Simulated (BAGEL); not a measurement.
# BN2H3O (SMILES NBN=O): B3LYP/6-311+G(d,p) (density fitting with qzvpp-jkfit)

Aim: the energy change on altering one bond length of BN2H3O at B3LYP/6-311+G** (density fitting with qzvpp-jkfit), from 2 runs. 

The results are computed with BAGEL 1.2.2.

1 further run of the same task is left out (set aside as unsound or not needed).

## Step 1: The molecule

BN2H3O: 7 atoms, total charge 0, spin state singlet. As SMILES, `NBN=O`. The shape is that of a GFN2-xTB optimisation. This is one conformer, not always the lowest.

Bond lengths: N1–B2 1.411 Å, B2–N3 1.326 Å, N3–O4 1.205 Å, N1–H5 1.001 Å, N1–H6 1.002 Å, B2–H7 1.177 Å. Angles: N1–B2–N3 128.4°, B2–N3–O4 167.1°, N1–B2–H7 122.7°, N3–B2–H7 108.9°, B2–N1–H5 122.7°, B2–N1–H6 123.0°, H5–N1–H6 114.0°.

## Step 2: The energy at B3LYP/6-311+G(d,p) (density fitting with qzvpp-jkfit)

The input, input.json:

```json
{ "bagel": [

{
  "title": "molecule",
  "basis": "6-311+gss.json",
  "df_basis": "qzvpp-jkfit",
  "angstrom": true,
  "geometry": [
    { "atom": "N", "xyz": [      -0.784880,       0.812420,      -0.165400 ] },
    { "atom": "B", "xyz": [       0.263760,      -0.125890,      -0.272270 ] },
    { "atom": "N", "xyz": [       0.680290,      -1.001610,       0.632390 ] },
    { "atom": "O", "xyz": [       1.269260,      -1.825240,       1.286200 ] },
    { "atom": "H", "xyz": [      -1.026970,       1.440160,      -0.906780 ] },
    { "atom": "H", "xyz": [      -1.286590,       0.975180,       0.686960 ] },
    { "atom": "H", "xyz": [       0.885130,      -0.275010,      -1.261110 ] }
  ]
},

{ "title": "ks", "xc_func": "b3lyp" },

{ "title": "print", "file": "orbitals.molden", "orbitals": true }

]}
```

The basis set 6-311+G** is read from a file made from the Basis Set Exchange's data (not shown).

Command:

```console
$ BAGEL_NUM_THREADS=1 BAGEL input.json > input.out
```

The log of the run:

```text
* using 1 threads per process

  ===============================================================
  ===============================================================

  *** Geometry ***

  { "atom" : "N", "xyz" : [     -1.483208,      1.535251,     -0.312561 ] },
  { "atom" : "B", "xyz" : [      0.498434,     -0.237898,     -0.514516 ] },
  { "atom" : "N", "xyz" : [      1.285562,     -1.892769,      1.195044 ] },
  { "atom" : "O", "xyz" : [      2.398554,     -3.449204,      2.430566 ] },
  { "atom" : "H", "xyz" : [     -1.940692,      2.721508,     -1.713566 ] },
  { "atom" : "H", "xyz" : [     -2.431303,      1.842823,      1.298166 ] },
  { "atom" : "H", "xyz" : [      1.672653,     -0.519694,     -2.383153 ] },

  Number of auxiliary basis functions:      360

  Since a DF basis is specified, we compute 2- and 3-index integrals:
    o Being stored without compression. Storage requirement is 0.032 GB

  Number of basis functions:      106
  Number of electrons      :       30

    * METHOD: MOLECULE                             0.12

  *** Kohn-Sham DFT ***

    * Removing 11722 points whose weight is below 1.00e-10
    * Grid points: 92620

  === Nuclear Repulsion ===
   100.8775602462

       - DIIS with orbital gradients will be used.

  === KS iteration (b3lyp / 6-311+gss.json) ===
      0       -169.15263897          0.22667946           0.27
      1       -171.21015120          0.13171628           0.27
      2       -141.68752499          0.21783616           0.27
      3       -198.79549154          0.13349485           0.27
      4       -186.39237614          0.15697641           0.27
      5       -196.16633491          0.15261718           0.27
      6       -196.12302430          0.15136682           0.27
      7       -167.83203609          0.14600806           0.27
      8       -202.20381155          0.12267644           0.27
      9       -203.24263201          0.10924583           0.27
     10       -204.82459835          0.12209122           0.27
     11       -205.20955354          0.12379274           0.26
     12       -208.39331410          0.07772993           0.27
     13       -176.76650864          0.22037632           0.27
     14       -209.78101077          0.06630878           0.27
     15       -211.24400291          0.02012968           0.27
     16       -211.16742238          0.02726496           0.27
     17       -211.38744619          0.00545791           0.27
     18       -211.39543417          0.00145257           0.27
     19       -211.39594307          0.00065080           0.27
     20       -211.39607855          0.00008199           0.27
     21       -211.39608119          0.00001687           0.27
     22       -211.39608172          0.00000640           0.27
     23       -211.39608190          0.00000538           0.27
     24       -211.39608199          0.00000604           0.27
     25       -211.39608206          0.00000184           0.27
     26       -211.39608208          0.00000064           0.27
     27       -211.39608208          0.00000029           0.27
     28       -211.39608208          0.00000016           0.27
     29       -211.39608208          0.00000004           0.27
     30       -211.39608208          0.00000003           0.27
     31       -211.39608208          0.00000001           0.27
     32       -211.39608208          0.00000000           0.27
    * SCF iteration converged.

    * Permanent dipole moment:
           (    0.529126,    -0.720147,     0.232080) a.u.

    * METHOD: KS                                   9.22

    * METHOD: PRINT                                0.02

  ===============================================================
```

Wall time 9.6 s (1 thread of Arm Neoverse V2, shared host); peak memory 0.44 GiB.

## Step 3: The distorted shape at the same level

The input, job.json:

```json
{ "bagel": [

{
  "title": "molecule",
  "basis": "6-311+gss.json",
  "df_basis": "qzvpp-jkfit",
  "angstrom": true,
  "geometry": [
    { "atom": "N", "xyz": [   -0.961583,    1.059526,   -0.361557 ] },
    { "atom": "B", "xyz": [    0.087057,    0.121216,   -0.468427 ] },
    { "atom": "N", "xyz": [    0.503587,   -0.754504,    0.436233 ] },
    { "atom": "O", "xyz": [    1.269260,   -1.825240,    1.286200 ] },
    { "atom": "H", "xyz": [   -1.203673,    1.687266,   -1.102937 ] },
    { "atom": "H", "xyz": [   -1.463293,    1.222286,    0.490803 ] },
    { "atom": "H", "xyz": [    0.708427,   -0.027904,   -1.457267 ] }
  ]
},
{ "title": "ks", "xc_func": "b3lyp" },
{ "title": "print", "file": "orbitals.molden", "orbitals": true }

]}
```

The basis set 6-311+G** is read from a file made from the Basis Set Exchange's data (not shown).

Command:

```console
$ BAGEL_NUM_THREADS=1 BAGEL job.json > job.out
```

The log of the run:

```text
* using 1 threads per process

  ===============================================================
  ===============================================================

  *** Geometry ***

  { "atom" : "N", "xyz" : [     -1.817129,      2.002214,     -0.683244 ] },
  { "atom" : "B", "xyz" : [      0.164514,      0.229065,     -0.885199 ] },
  { "atom" : "N", "xyz" : [      0.951642,     -1.425806,      0.824361 ] },
  { "atom" : "O", "xyz" : [      2.398554,     -3.449204,      2.430566 ] },
  { "atom" : "H", "xyz" : [     -2.274612,      3.188471,     -2.084249 ] },
  { "atom" : "H", "xyz" : [     -2.765223,      2.309786,      0.927483 ] },
  { "atom" : "H", "xyz" : [      1.338733,     -0.052731,     -2.753836 ] },

  Number of auxiliary basis functions:      360

  Since a DF basis is specified, we compute 2- and 3-index integrals:
    o Being stored without compression. Storage requirement is 0.032 GB

  Number of basis functions:      106
  Number of electrons      :       30

    * METHOD: MOLECULE                             0.13

  *** Kohn-Sham DFT ***

    * Removing 11324 points whose weight is below 1.00e-10
    * Grid points: 93018

  === Nuclear Repulsion ===
    93.1344918857

       - DIIS with orbital gradients will be used.

  === KS iteration (b3lyp / 6-311+gss.json) ===
      0       -171.21098335          0.22475989           0.27
      1       -174.04055500          0.12894869           0.27
      2       -151.67614355          0.19269994           0.27
      3       -201.83416902          0.11823990           0.27
      4       -198.40596800          0.12681480           0.27
      5       -204.54212896          0.09613782           0.27
      6       -205.08073546          0.09313344           0.27
      7       -175.93570906          0.15685897           0.27
      8       -209.25380320          0.06443733           0.27
      9       -210.87443223          0.03728984           0.27
     10       -210.38104635          0.04479448           0.27
     11       -211.01000271          0.02832265           0.27
     12       -210.89633359          0.03404567           0.27
     13       -211.29701137          0.00186641           0.27
     14       -211.29784292          0.00146390           0.27
     15       -211.29856806          0.00037594           0.27
     16       -211.29862698          0.00018056           0.27
     17       -211.29865136          0.00007573           0.27
     18       -211.29867019          0.00005082           0.27
     19       -211.29867385          0.00003362           0.27
     20       -211.29868321          0.00000941           0.27
     21       -211.29868325          0.00001681           0.27
     22       -211.29868341          0.00000278           0.27
     23       -211.29868342          0.00000070           0.27
     24       -211.29868342          0.00000056           0.27
     25       -211.29868342          0.00000033           0.27
     26       -211.29868342          0.00000032           0.27
     27       -211.29868342          0.00000004           0.27
     28       -211.29868342          0.00000003           0.27
     29       -211.29868342          0.00000002           0.27
     30       -211.29868342          0.00000001           0.27
     31       -211.29868342          0.00000000           0.27
    * SCF iteration converged.

    * Permanent dipole moment:
           (    0.751181,    -1.121755,     0.621851) a.u.

    * METHOD: KS                                   8.98

    * METHOD: PRINT                                0.02

  ===============================================================
```

It took 9.3 s on 1 thread of Arm Neoverse V2, shared host; peak memory 0.45 GiB.

## Step 4: What came out

At B3LYP/6-311+G** (density fitting with qzvpp-jkfit):

| quantity | value |
| --- | --- |
| first shape: total energy | -211.39608 Eh |
| first shape: dipole moment | 2.35 D |
| first shape: HOMO energy | -5.86 eV |
| first shape: LUMO energy | -3.43 eV |
| first shape: HOMO–LUMO gap | 2.43 eV |
| distorted shape: total energy | -211.29868 Eh |
| distorted shape: dipole moment | 3.78 D |
| distorted shape: HOMO energy | -7.13 eV |
| distorted shape: LUMO energy | -5.02 eV |
| distorted shape: HOMO–LUMO gap | 2.12 eV |
| energy change with the N3–O4 bond stretched from 1.205 to 1.567 Å | 2.650 eV |

In words: With the N3–O4 bond stretched from 1.205 to 1.567 Å the energy rises by 2.65 eV (256 kJ/mol). The first shape isn't relaxed at this level, so the change isn't measured from a minimum.
